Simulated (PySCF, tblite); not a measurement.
# C5H9FGeN2: geometry, infrared bands and NMR shifts

Aim: predict the infrared bands and NMR shifts of C5H9FGeN2 (`[H]/N=C1\C[NH][Ge@@H](/[CH]=C/F)[CH2]1`).

The runs use tblite 0.8.0 and PySCF 2.14.0, with density-fitted response routines of our own; the level of theory stands in each step. All values are computed, except where a source is named. Atoms count from 0, in the outputs and in this text.

## Step 1: Starting geometry

18 atoms, charge 0, multiplicity 1; geometry from: force field or distance geometry start.

Bonds of the start (Å): N0–C1 1.27, C1–C2 1.53, C2–N3 1.46, N3–Ge4 1.85, Ge4–C5 1.93, C5–C6 1.33, C6–F7 1.36, Ge4–C8 1.90, C8–C1 1.49, N0–H9 1.03, C2–H10 1.12, C2–H11 1.11, N3–H12 1.07, Ge4–H13 1.54, C5–H14 1.09, C6–H15 1.08, C8–H16 1.11, C8–H17 1.11.

## Step 2: Geometry optimisation with GFN2-xTB

Job settings and geometry (Å):

```
{"job": {"kind": "relax", "xc": "GFN2-xTB", "basis": "xTB"}, "charge": 0, "multiplicity": 1}
N     -2.773500     0.106200    -0.394900
C     -1.607100    -0.084500     0.064800
C     -0.915500    -1.445700    -0.061900
N      0.334700    -1.513300     0.682700
Ge     0.800400     0.216300     1.152600
C      2.181000     0.862100    -0.026800
C      2.036700     0.820600    -1.351500
F      3.028800     1.281100    -2.156400
C     -0.864300     1.025300     0.733200
H     -3.309800    -0.644400    -0.861000
H     -1.624000    -2.242000     0.274900
H     -0.711300    -1.623400    -1.137800
H      0.138100    -2.009800     1.604900
H      1.177000     0.341100     2.642000
H      3.093200     1.274400     0.409400
H      1.126000     0.417700    -1.776200
H     -0.729200     1.883500     0.036900
H     -1.390000     1.341100     1.660000
```

Launch:

```bash
OMP_NUM_THREADS=1 python probes_run.py task.json out
```

This one command runs all jobs of the session in turn.

Output:

```text
step      E/eV     max force
  0    -753.95490    2.161
  1    -754.14721    1.557
  2    -754.20952    0.973
  3    -754.26417    0.540
  4    -754.30662    0.501
  5    -754.32155    0.424
  6    -754.33510    0.327
  7    -754.34566    0.241
  8    -754.35790    0.236
  9    -754.36764    0.209
 10    -754.37282    0.151
 11    -754.37551    0.111
 12    -754.37742    0.120
 13    -754.37906    0.100
 14    -754.38036    0.088
 15    -754.38136    0.072
 16    -754.38233    0.078
 17    -754.38335    0.078
 18    -754.38425    0.082
 19    -754.38486    0.060
 20    -754.38528    0.061
 21    -754.38570    0.071
 22    -754.38622    0.070
 23    -754.38680    0.065
 24    -754.38736    0.073
 25    -754.38789    0.085
 26    -754.38842    0.089
 27    -754.38902    0.088
 28    -754.38965    0.093
 29    -754.39029    0.103
 30    -754.39093    0.103
 31    -754.39158    0.083
 32    -754.39219    0.066
 33    -754.39275    0.058
 34    -754.39328    0.076
 35    -754.39387    0.089
 36    -754.39462    0.094
 37    -754.39563    0.100
 38    -754.39683    0.155
 39    -754.39803    0.150
 40    -754.39882    0.261
 41    -754.40071    0.092
 42    -754.40245    0.075
 43    -754.40513    0.189
 44    -754.40723    0.215
 45    -754.40888    0.105
 46    -754.40930    0.509
 47    -754.41250    0.143
 48    -754.41505    0.097
 49    -754.42043    0.349
 50    -754.42258    0.142
 51    -754.42776    0.141
 52    -754.43366    0.256
 53    -754.43652    0.370
 54    -754.44024    0.366
 55    -754.44425    0.154
 56    -754.44820    0.165
 57    -754.45391    0.199
 58    -754.45764    0.185
 59    -754.46140    0.144
 60    -754.46422    0.137
 61    -754.46628    0.280
 62    -754.46914    0.106
 63    -754.47242    0.131
 64    -754.47457    0.097
 65    -754.47626    0.095
 66    -754.47762    0.174
 67    -754.47886    0.198
 68    -754.47984    0.145
 69    -754.48039    0.067
 70    -754.48064    0.038
 71    -754.48081    0.035
 72    -754.48101    0.038
 73    -754.48122    0.048
 74    -754.48139    0.033
 75    -754.48149    0.025
 76    -754.48157    0.026
 77    -754.48168    0.034
 78    -754.48182    0.038
 79    -754.48194    0.027
 80    -754.48205    0.029
 81    -754.48213    0.027
 82    -754.48222    0.026
 83    -754.48230    0.024
 84    -754.48237    0.019
 85    -754.48244    0.026
 86    -754.48252    0.030
 87    -754.48261    0.029
 88    -754.48271    0.024
 89    -754.48282    0.027
 90    -754.48296    0.033
 91    -754.48318    0.050
 92    -754.48353    0.061
 93    -754.48403    0.076
 94    -754.48462    0.075
 95    -754.48529    0.071
 96    -754.48604    0.083
 97    -754.48686    0.092
 98    -754.48773    0.082
 99    -754.48861    0.073
100    -754.48957    0.084
101    -754.49069    0.080
102    -754.49196    0.086
103    -754.49181    0.232
104    -754.49314    0.181
105    -754.49378    0.053
106    -754.49409    0.049
107    -754.49452    0.087
108    -754.49494    0.065
109    -754.49563    0.056
110    -754.49627    0.064
111    -754.49684    0.056
112    -754.49718    0.071
113    -754.49744    0.071
114    -754.49771    0.060
115    -754.49802    0.047
116    -754.49839    0.058
117    -754.49887    0.043
118    -754.49935    0.051
119    -754.49986    0.058
120    -754.50052    0.074
121    -754.50138    0.106
122    -754.50256    0.106
123    -754.50437    0.130
124    -754.50600    0.156
125    -754.50710    0.079
126    -754.50810    0.111
127    -754.50890    0.074
128    -754.50930    0.067
129    -754.50971    0.039
130    -754.50999    0.032
131    -754.51040    0.035
132    -754.51065    0.036
133    -754.51084    0.035
134    -754.51097    0.032
135    -754.51109    0.024
136    -754.51120    0.030
137    -754.51129    0.034
138    -754.51137    0.020
139    -754.51142    0.015
140    -754.51147    0.017
141    -754.51151    0.018
142    -754.51156    0.022
143    -754.51162    0.021
144    -754.51170    0.021
145    -754.51177    0.018
146    -754.51183    0.017
147    -754.51189    0.018
148    -754.51197    0.024
149    -754.51210    0.034
150    -754.51229    0.036
151    -754.51248    0.030
152    -754.51267    0.033
153    -754.51285    0.035
154    -754.51306    0.044
155    -754.51332    0.042
156    -754.51364    0.038
157    -754.51394    0.043
158    -754.51424    0.050
159    -754.51446    0.036
160    -754.51461    0.028
161    -754.51468    0.023
162    -754.51472    0.013
163    -754.51475    0.009
```

Step by step: (not every step is listed)

```tsv
step	energy from step 0 (eV)	largest force (eV/Å)
0	0.0000	2.1606
1	-0.1923	1.5573
2	-0.2546	0.9734
3	-0.3093	0.5399
4	-0.3517	0.5011
5	-0.3667	0.4239
6	-0.3802	0.3268
7	-0.3908	0.2414
8	-0.4030	0.2357
23	-0.4319	0.0648
38	-0.4419	0.1555
53	-0.4816	0.3699
68	-0.5249	0.1451
83	-0.5274	0.0237
98	-0.5328	0.0819
113	-0.5425	0.0712
128	-0.5544	0.0673
143	-0.5567	0.0212
158	-0.5593	0.0497
159	-0.5596	0.0362
160	-0.5597	0.0275
161	-0.5598	0.0229
162	-0.5598	0.0131
163	-0.5599	0.0095
```

Close pairs (by a distance rule), those that changed most:

```tsv
bond	before (Å)	after (Å)	change (Å)
Ge4–C8	1.898	1.979	+0.081
N3–H12	1.066	1.008	-0.057
Ge4–C5	1.927	1.968	+0.041
Ge4–H13	1.541	1.508	-0.033
C8–H16	1.113	1.086	-0.028
N3–Ge4	1.852	1.824	-0.027
C8–H17	1.111	1.091	-0.020
C2–H10	1.118	1.099	-0.018
```

The next job starts from the end point, and lists it.

## Step 3: Harmonic vibrations with GFN2-xTB

Job settings and geometry (Å):

```
{"job": {"kind": "ir", "xc": "GFN2-xTB", "basis": "xTB"}, "charge": 0, "multiplicity": 1}
N     -2.266228     0.252581    -1.035614
C     -1.519082    -0.052031    -0.070683
C     -1.024610    -1.448376     0.258352
N      0.089161    -1.371914     1.190719
Ge     0.808675     0.303170     1.262376
C      2.172840     0.704993    -0.098443
C      1.813418     0.957560    -1.341993
F      2.706416     1.175339    -2.321472
C     -0.986186     1.014447     0.827019
H     -2.575104    -0.530952    -1.609237
H     -1.849064    -2.020303     0.707665
H     -0.756802    -1.947268    -0.684374
H      0.626130    -2.224553     1.224646
H      1.371970     0.480805     2.650289
H      3.223842     0.667264     0.147659
H      0.797634     1.029348    -1.707458
H     -1.062869     1.987933     0.352321
H     -1.578903     1.028276     1.743266
```

Output:

```text
mode    cm-1     km/mol
  1      38.1      1.02
  2      53.5      1.04
  3      82.9      3.28
  4     112.3      2.48
  5     152.4      5.51
  6     229.3      6.29
  7     246.6      6.85
  8     314.3     39.60
  9     342.2     10.10
 10     400.1     12.11
 11     421.7     40.00
 12     447.1     70.88
 13     518.4     49.96
 14     555.4     58.04
 15     645.2      5.10
 16     655.2     20.10
 17     696.7     86.47
 18     703.8     81.92
 19     718.7     72.84
 20     740.8     92.08
 21     828.0     13.85
 22     830.9      5.13
 23     955.2     36.58
 24     984.0     31.86
 25    1047.0     44.59
 26    1059.9    102.91
 27    1061.8     61.07
 28    1113.0     82.11
 29    1138.6      4.51
 30    1153.0     24.09
 31    1172.6      2.57
 32    1185.5     45.75
 33    1265.3      1.32
 34    1299.6    108.99
 35    1328.9      3.89
 36    1407.9     11.74
 37    1466.8      4.95
 38    1659.3    179.84
 39    1731.7    184.28
 40    1940.2    416.25
 41    2846.5     52.56
 42    2884.8     62.01
 43    2955.5      9.62
 44    3029.1     11.00
 45    3053.8     14.88
 46    3066.6     22.00
 47    3319.6     29.01
 48    3440.0      2.24
```

Which atoms move in the most intense modes:

```tsv
cm⁻¹	km/mol	atoms
697	86.5	N3 26 %, H12 14 %
741	92.1	C8 28 %, H16 27 %, H17 16 %
1060	102.9	C6 19 %, F7 17 %, H17 14 %, H16 12 %
1113	82.1	C2 31 %, N3 23 %, H9 11 %
1300	109.0	C1 38 %, H9 34 %
1659	179.8	C6 52 %, C5 44 %
1732	184.3	C1 61 %, N0 35 %
1940	416.2	H13 99 %
```

## Step 4: Shielding tensors: PBE0/pcSseg-1

Same as in step 3 but for these lines:

```diff
@@ -1,2 +1,2 @@
-{"job": {"kind": "ir", "xc": "GFN2-xTB", "basis": "xTB"}, "charge": 0, "multiplicity": 1}
+{"job": {"kind": "nmr", "xc": "PBE0", "basis": "pcSseg-1"}, "charge": 0, "multiplicity": 1}
 N     -2.266228     0.252581    -1.035614
```

Method: GIAO PBE0/pcSseg-1 NMR shielding, non-relativistic, gas phase.

Output:

```text
coarse grid: 71104 points
cycle   1  E = -2481.1373740370  dE =  6.172e-01  |g| = 1.090e+00  |ddm| = 4.069e+00
cycle   2  E = -2481.0144735995  dE =  1.229e-01  |g| = 1.329e+00  |ddm| = 1.693e+00
cycle   3  E = -2481.2716367058  dE = -2.572e-01  |g| = 2.019e-01  |ddm| = 1.122e+00
cycle   4  E = -2481.2786128392  dE = -6.976e-03  |g| = 9.402e-02  |ddm| = 2.072e-01
cycle   5  E = -2481.2802820504  dE = -1.669e-03  |g| = 1.954e-02  |ddm| = 8.520e-02
cycle   6  E = -2481.2803600840  dE = -7.803e-05  |g| = 6.198e-03  |ddm| = 2.029e-02
cycle   7  E = -2481.2803677165  dE = -7.632e-06  |g| = 1.022e-03  |ddm| = 6.653e-03
final grid: 151016 points
cycle   8  E = -2481.2803770820  dE = -5.697e-08  |g| = 1.216e-03  |ddm| = 3.778e-03
cycle   9  E = -2481.2803767732  dE =  3.088e-07  |g| = 1.706e-03  |ddm| = 2.789e-03
cycle  10  E = -2481.2803774283  dE = -6.551e-07  |g| = 1.740e-04  |ddm| = 1.571e-03
cycle  11  E = -2481.2803774348  dE = -6.552e-09  |g| = 3.874e-05  |ddm| = 1.717e-04
cycle  12  E = -2481.2803774351  dE = -2.756e-10  |g| = 8.279e-06  |ddm| = 3.667e-05
converged SCF energy = -2481.2803774351

GIAO shielding tensors (ppm)
atom      isotropic    diamagn.    paramagn.     s11        s22        s33       span
  0 N      -67.499     319.551    -387.050   -356.525    -70.853    224.880    581.405
  1 C       -0.661     253.857    -254.518   -104.868     -7.130    110.015    214.883
  2 C      130.910     247.196    -116.286    111.197    125.484    156.048     44.851
  3 N      236.468     327.338     -90.870    187.482    235.511    286.411     98.929
  4 Ge    1345.667    2755.713   -1410.046   1273.494   1328.114   1435.394    161.900
  5 C       77.249     262.845    -185.597    -15.428     87.726    159.448    174.876
  6 C       18.202     255.868    -237.666    -89.304     67.860     76.048    165.352
  7 F      243.520     469.424    -225.905    119.177    255.652    355.729    236.552
  8 C      158.598     250.948     -92.351    139.996    153.862    181.935     41.939
  9 H       21.666      32.326     -10.660     14.235     24.679     26.085     11.850
 10 H       27.721      28.471      -0.750     22.602     26.459     34.101     11.499
 11 H       28.101      31.928      -3.827     23.803     26.960     33.540      9.737
 12 H       31.602      33.437      -1.835     21.946     28.751     44.108     22.162
 13 H       26.321      28.684      -2.363     19.098     21.236     38.629     19.531
 14 H       26.186      30.137      -3.951     23.969     26.745     27.846      3.877
 15 H       24.861      33.043      -8.182     19.801     24.168     30.614     10.813
 16 H       29.491      30.905      -1.414     25.835     27.161     35.477      9.642
 17 H       29.241      29.284      -0.044     25.198     26.195     36.329     11.131
```

Run time: 58 s. Hardware: 1 thread of Arm Neoverse V2, shared host; peak memory 0.98 GiB.

Shifts follow as δ = σ(reference) − σ, with reference shieldings (ppm) from runs at the same level and on the same kind of geometry: 1H TMS 31.72, 13C TMS 186.9, 19F CFCl3 170.9, 15N NH3 267.7, 73Ge GeMe4 1331. The references are single molecules in the gas phase, so shifts against H2O, NH3, PH3, H3PO4 or CFCl3 are not on the usual liquid scales and can be off by tens of ppm.

```tsv
atoms	environment	σ (ppm)	δ (ppm)
C1	C=N carbon	-0.7	187.6
C6	alkene CH	18.2	168.7
C5	alkene CH	77.2	109.7
C2	sp3 CH2 bonded to N	130.9	56.0
C8	sp3 CH2 bonded to Ge	158.6	28.3
H9	hydrogen on an imine nitrogen	21.67	10.05
H15	hydrogen on an alkene CH	24.86	6.86
H14	hydrogen on an alkene CH	26.19	5.53
H13	hydrogen on a germanium bonded to 2 C, N, in a 5-membered ring	26.32	5.40
H10	hydrogen on an sp3 CH2 bonded to N	27.72	4.00
H11	hydrogen on an sp3 CH2 bonded to N	28.10	3.62
H17	hydrogen on an sp3 CH2 bonded to Ge	29.24	2.48
H16	hydrogen on an sp3 CH2 bonded to Ge	29.49	2.23
H12	hydrogen on a nitrogen bonded to C, Ge, in a 5-membered ring	31.60	0.12
N0	imine nitrogen	-67.5	335.2
N3	nitrogen bonded to C, Ge, H, in a 5-membered ring	236.5	31.3
Ge4	germanium bonded to 2 C, N, H, in a 5-membered ring	1346	-15
F7	vinylic fluorine	243.5	-72.6
```

Charges from the same density, by scheme (e):

```tsv
atoms	Mulliken	IAO	Hirshfeld	ESP fit
N0	-0.33	-0.46	-0.25	-0.77
C1	-0.13	0.19	0.09	0.58
C2	0.11	-0.19	-0.04	0.05
N3	-0.74	-0.65	-0.26	-0.78
Ge4	0.85	0.89	0.41	0.60
C5	-0.54	-0.49	-0.18	-0.49
C6	0.27	0.17	0.05	0.15
F7	-0.28	-0.27	-0.09	-0.17
C8	-0.36	-0.53	-0.16	-0.63
```

Mayer bond orders: N0–C1 2.09, C1–C2 0.95, C2–N3 0.95, N3–Ge4 0.89, Ge4–C5 0.83, C5–C6 1.87, C6–F7 0.95, Ge4–C8 0.95, C8–C1 0.97.

Ring of atoms C1, C2, N3, Ge4, C8: NICS(0) -2.9, NICS(1) -2.5, NICS(1)zz -2.2 ppm (means of both faces).

The fields below are evaluated on a grid from the run's orbitals.

Frontier orbitals at PBE0/pcSseg-1, with the share of their density that lies nearest to each atom:

```tsv
orbital	energy (eV)	lies on
HOMO	-6.66	N3 58 %; H10, H11, H12 about 6 % each
LUMO	-0.54	C6 20 %; C5 14 %; Ge4 12 %
```

ELF in a plane through or near 5 of the atoms.

Values, 10 rows by 14 columns:
```
0.00 0.00 0.00 0.00 0.00 0.00 0.00 0.00 0.00 0.00 0.00 0.00 0.00 0.00
0.00 0.00 0.00 0.00 0.00 0.00 0.00 0.00 0.00 0.00 0.00 0.00 0.00 0.00
0.00 0.00 0.10 0.40 0.02 0.27 0.03 0.01 0.13 0.41 0.44 0.00 0.00 0.00
0.00 0.01 0.61 0.84 0.33 1.00 0.81 0.12 0.51 0.93 0.91 0.04 0.00 0.00
0.00 0.00 0.19 0.18 0.24 0.56 0.04 0.18 0.58 0.36 0.08 0.00 0.00 0.00
0.00 0.00 0.60 0.95 0.35 0.78 0.25 0.08 0.65 0.66 0.63 0.09 0.00 0.00
0.00 0.00 0.81 0.99 0.51 0.45 0.15 0.84 0.75 0.15 0.75 0.12 0.00 0.00
0.00 0.00 0.00 0.00 0.01 0.17 0.12 0.43 0.86 0.28 0.00 0.00 0.00 0.00
0.00 0.00 0.00 0.00 0.00 0.13 0.03 0.01 0.02 0.00 0.00 0.00 0.00 0.00
0.00 0.00 0.00 0.00 0.00 0.00 0.00 0.00 0.00 0.00 0.00 0.00 0.00 0.00
```
The map spans 11.8 Å across and 10.3 Å up, centred on the molecule. Atoms in the plane (x, y in Å): C5 (-2.3, -0.2), C6 (-2.2, 1.1), H9 (2.3, 2.1), H14 (-3.2, -0.8), H15 (-1.4, 1.7).

log10 of the density (e/Å³) in the same plane.

Values, 10 rows by 14 columns:
```
-4.0 -4.0 -4.0 -4.0 -4.0 -4.0 -4.0 -4.0 -4.0 -4.0 -4.0 -4.0 -4.0 -4.0
-4.0 -4.0 -4.0 -4.0 -4.0 -4.0 -4.0 -4.0 -3.7 -3.4 -3.7 -4.0 -4.0 -4.0
-4.0 -3.8 -1.8 -1.2 -1.7 -1.9 -2.4 -2.4 -1.6 -1.1 -1.5 -2.9 -4.0 -4.0
-4.0 -2.6 -0.7  0.6 -0.2  0.0 -1.1 -1.6 -0.6  0.2 -0.5 -2.2 -4.0 -4.0
-4.0 -3.1 -1.3 -0.5  1.0 -0.2 -1.4 -1.2 -0.2 -0.3 -1.3 -2.5 -4.0 -4.0
-4.0 -3.1 -1.5 -0.1  1.1 -0.1 -0.7 -0.8  0.0 -0.1 -0.9 -2.2 -3.7 -4.0
-4.0 -3.3 -1.7 -0.6 -0.6 -0.6 -0.2  0.2  0.1 -0.9 -1.3 -2.4 -3.8 -4.0
-4.0 -4.0 -3.4 -2.7 -2.2 -1.5 -1.2 -0.8 -0.8 -1.7 -3.0 -3.7 -4.0 -4.0
-4.0 -4.0 -4.0 -4.0 -3.0 -2.4 -2.3 -2.4 -2.5 -3.3 -4.0 -4.0 -4.0 -4.0
-4.0 -4.0 -4.0 -4.0 -4.0 -3.7 -3.6 -4.0 -4.0 -4.0 -4.0 -4.0 -4.0 -4.0
```
The map spans 11.8 Å across and 10.3 Å up, centred on the molecule. Atoms in the plane (x, y in Å): C5 (-2.3, -0.2), C6 (-2.2, 1.1), H9 (2.3, 2.1), H14 (-3.2, -0.8), H15 (-1.4, 1.7).

On the surface of density 0.002 e/bohr³ the electrostatic potential runs from -1.75 V near N0 to 1.41 V near H12.

## Step 5: What came out

| quantity | value |
| --- | --- |
| strongest single infrared mode (GFN2-xTB) | 1940 cm⁻¹, 416 km/mol |
| zero-point energy (GFN2-xTB) | 81.9 kcal/mol |
| 13C shifts against TMS (PBE0/pcSseg-1) | 187.6, 168.7, 109.7, 56.0, 28.3 ppm |
| 1H shifts against TMS (PBE0/pcSseg-1) | 10.05, 6.86, 5.53, 5.40, 4.00, 3.62, 2.48, 2.23, 0.12 ppm |
| 15N shifts against NH3 (PBE0/pcSseg-1) | 335.2, 31.3 ppm |
| 73Ge shifts against GeMe4 (PBE0/pcSseg-1) | -15 ppm |
| 19F shifts against CFCl3 (PBE0/pcSseg-1) | -72.6 ppm |
| surface potential, least and greatest | -1.75 V and 1.41 V |

**Reading.** Relaxing lowered the energy by 0.560 eV in 163 steps; the close pair that moved most is Ge4–C8, from 1.898 to 1.979 Å. No mode is imaginary among the 48: a minimum at this level. The strongest single mode, at 1940 cm⁻¹, moves mainly H13. Unscaled tight-binding wavenumbers are off by several per cent, some by more. Its intensities can rank the bands wrongly. At PBE0/pcSseg-1: The widest tensor belongs to N0: span 581 ppm, with a paramagnetic part of -387 ppm. At PBE0/pcSseg-1, counted by nearest atom on the grid, the HOMO lies on N3 58 %; H10, H11, H12 about 6 % each, the LUMO on C6 20 %; C5 14 %. Spin-orbit coupling is left out, which matters for shieldings and couplings at and beside the heavy atoms.
